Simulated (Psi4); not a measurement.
# GeHF2 (SMILES [F][GeH][F]) at UPBE/cc-pVDZ (sweep point 3)

What is the vertical electron affinity of GeHF2 at UPBE/cc-pVDZ (sweep point 3)? 

The results are computed with Psi4 1.11.

4 further runs of the same task are left out: 4 set aside as unsound or not needed.

**1. Starting point**

The species is GeHF2 (4 atoms), meant as a doublet with charge 0. SMILES: `[F][GeH][F]`. The shape is that of a PBE0-D4/def2-TZVP optimisation.

Bond lengths: F1–Ge2 1.732 Å, Ge2–F3 1.732 Å, Ge2–H4 1.564 Å. Angles: F1–Ge2–F3 103.8°, F1–Ge2–H4 106.9°, F3–Ge2–H4 107.0°.

**2. A single-point energy at UPBE/cc-pVDZ (sweep point 3)**

Input file calc.inp:

```
memory 1600 MB

molecule {
  0 2
  F     -0.250300    -0.050400     1.551900
  Ge     0.499400    -0.086500    -0.009500
  F     -0.446800    -1.234800    -0.896800
  H      0.253200     1.311400    -0.665800
  symmetry c1
}

set basis cc-pVDZ
set reference uks
set puream true
set scf_type pk
set dft_radial_points 35
set dft_spherical_points 110
set maxiter 100

energy("pbe")
print_variables()
```

The run is started by

```console
psi4 calc.inp calc.out -n 1
```

calc.out:

```text
[...]
  Running in c1 symmetry.
[...]
  Nuclear repulsion =  206.082072780868685
[...]
  Multiplicity = 2
[...]
  Nalpha       = 26
  Nbeta        = 25
[...]
    Number of basis functions: 60
[...]
   @UKS iter   1: -2276.24650273121688   -2.97641e+00   1.73717e-02 ADIIS/DIIS
[...]
   @UKS iter   9: -2276.77860039687403   -4.14275e-09   9.43819e-07 DIIS
[...]
   @S^2 Observed:                7.518980722E-01
[...]
    Orbital Energies [Eh]
    ---------------------
    Alpha Occupied:
       1A   -397.156081     2A    -49.252376     3A    -43.866430
       4A    -43.865730     5A    -43.865287     6A    -24.260452
       7A    -24.260439     8A     -6.048046     9A     -4.263359
      10A     -4.263069    11A     -4.260211    12A     -1.181551
      13A     -1.172027    14A     -1.162953    15A     -1.162256
      16A     -1.161225    17A     -1.061922    18A     -1.037690
      19A     -0.518562    20A     -0.402348    21A     -0.395996
      22A     -0.369016    23A     -0.341771    24A     -0.332824
      25A     -0.332285    26A     -0.219197
    Alpha Virtual:
[...]
  @UKS Final Energy: -2276.77860039687403
   => Energetics <=
    Nuclear Repulsion Energy =            206.0820727808686854
    One-Electron Energy =               -3583.5317386265769528
    Two-Electron Energy =                1200.5043075481003143
    DFT Exchange-Correlation Energy =     -99.8332420992662719
    Empirical Dispersion Energy =           0.0000000000000000
    VV10 Nonlocal Energy =                  0.0000000000000000
    Total Energy =                      -2276.7786003968740260
[...]
 Multipole Moments:
 ------------------------------------------------------------------------------------
     Multipole            Electronic (a.u.)      Nuclear  (a.u.)        Total (a.u.)
 ------------------------------------------------------------------------------------
 L = 1.  Multiply by 2.5417464519 to convert [e a0] to [Debye]
 Dipole X            :          2.2226407           -1.5990694            0.6235713
 Dipole Y            :         -0.0925695            0.5568260            0.4642565
 Dipole Z            :         -0.1338833           -0.1408755           -0.2747588
 Magnitude           :                                                    0.8245409
[...]
```

It took 6 s on 1 thread of Intel Xeon 6975P-C (Granite Rapids), shared host; peak memory 0.44 GiB.

**3. The singlet anion at the same level**

Input file calc.inp:

```
memory 1600 mb

molecule mol {
  -1 1
  F     -0.250300    -0.050400     1.551900
  Ge     0.499400    -0.086500    -0.009500
  F     -0.446800    -1.234800    -0.896800
  H      0.253200     1.311400    -0.665800
  symmetry c1
}

set {
  basis cc-pVDZ
  puream true
  scf_type pk
  dft_radial_points 35
  dft_spherical_points 110
}

result = energy('pbe')
print_variables()
```

The run is started by

```console
psi4 -i calc.inp -o calc.out -n 1
```

calc.out:

```text
[...]
  Running in c1 symmetry.
[...]
  Nuclear repulsion =  206.082072780868685
[...]
  Multiplicity = 1
[...]
  Nalpha       = 26
  Nbeta        = 26
[...]
    Number of basis functions: 60
[...]
   @RKS iter   1: -2276.12776600179996   -2.85768e+00   1.86037e-02 DIIS/ADIIS
[...]
   @RKS iter   8: -2276.82299279702693   -2.44002e-07   7.01615e-07 DIIS
[...]
    Orbital Energies [Eh]
    ---------------------
    Doubly Occupied:
       1A   -396.847708     2A    -48.945439     3A    -43.559059
       4A    -43.558765     5A    -43.558068     6A    -23.996681
       7A    -23.996671     8A     -5.740382     9A     -3.957152
      10A     -3.954904    11A     -3.950172    12A     -0.883029
      13A     -0.869803    14A     -0.854783    15A     -0.853745
      16A     -0.851871    17A     -0.797104    18A     -0.772603
      19A     -0.246240    20A     -0.145368    21A     -0.133259
      22A     -0.112102    23A     -0.088083    24A     -0.084471
      25A     -0.073309    26A      0.082201
[...]
  @RKS Final Energy: -2276.82299279702693
   => Energetics <=
    Nuclear Repulsion Energy =            206.0820727808686854
    One-Electron Energy =               -3598.0102004908867457
    Two-Electron Energy =                1215.2544878199169034
    DFT Exchange-Correlation Energy =    -100.1493529069258273
    Empirical Dispersion Energy =           0.0000000000000000
    VV10 Nonlocal Energy =                  0.0000000000000000
    Total Energy =                      -2276.8229927970269273
[...]
 Multipole Moments:
 ------------------------------------------------------------------------------------
     Multipole            Electronic (a.u.)      Nuclear  (a.u.)        Total (a.u.)
 ------------------------------------------------------------------------------------
 L = 1.  Multiply by 2.5417464519 to convert [e a0] to [Debye]
 Dipole X            :          1.3398988           -1.5990694           -0.2591706
 Dipole Y            :         -0.5556248            0.5568260            0.0012012
 Dipole Z            :          0.1609908           -0.1408755            0.0201152
 Magnitude           :                                                    0.2599528
[...]
```

Wall time 5.4 s (1 thread of Intel Xeon 6975P-C (Granite Rapids), shared host); peak memory 0.44 GiB.

**4. Results**

Level: UPBE/cc-pVDZ (sweep point 3).

| quantity | value |
| --- | --- |
| doublet GeHF2: total energy | -2276.77860 Eh |
| doublet GeHF2: dipole moment | 2.10 D |
| doublet GeHF2: HOMO energy (highest over α and β) | -5.96 eV |
| doublet GeHF2: LUMO energy (lowest over α and β) | -4.62 eV |
| doublet GeHF2: ⟨S²⟩ | 0.752 |
| singlet anion: total energy | -2276.82299 Eh |
| singlet anion: HOMO energy | 2.24 eV |
| singlet anion: LUMO energy | 6.23 eV |
| singlet anion: HOMO–LUMO gap (to an unbound level, set by the basis) | 4.00 eV |
| vertical electron affinity (to the singlet anion) | 1.208 eV |

**Reading.** At fixed nuclei the extra electron is bound by 1.21 eV (117 kJ/mol). The basis has no diffuse functions, so the error can be as large as this value. The HOMO (singlet anion) lies at positive energy, 2.24 eV, as semi-local functionals often give for anions; only total energies tell whether the electron is bound.
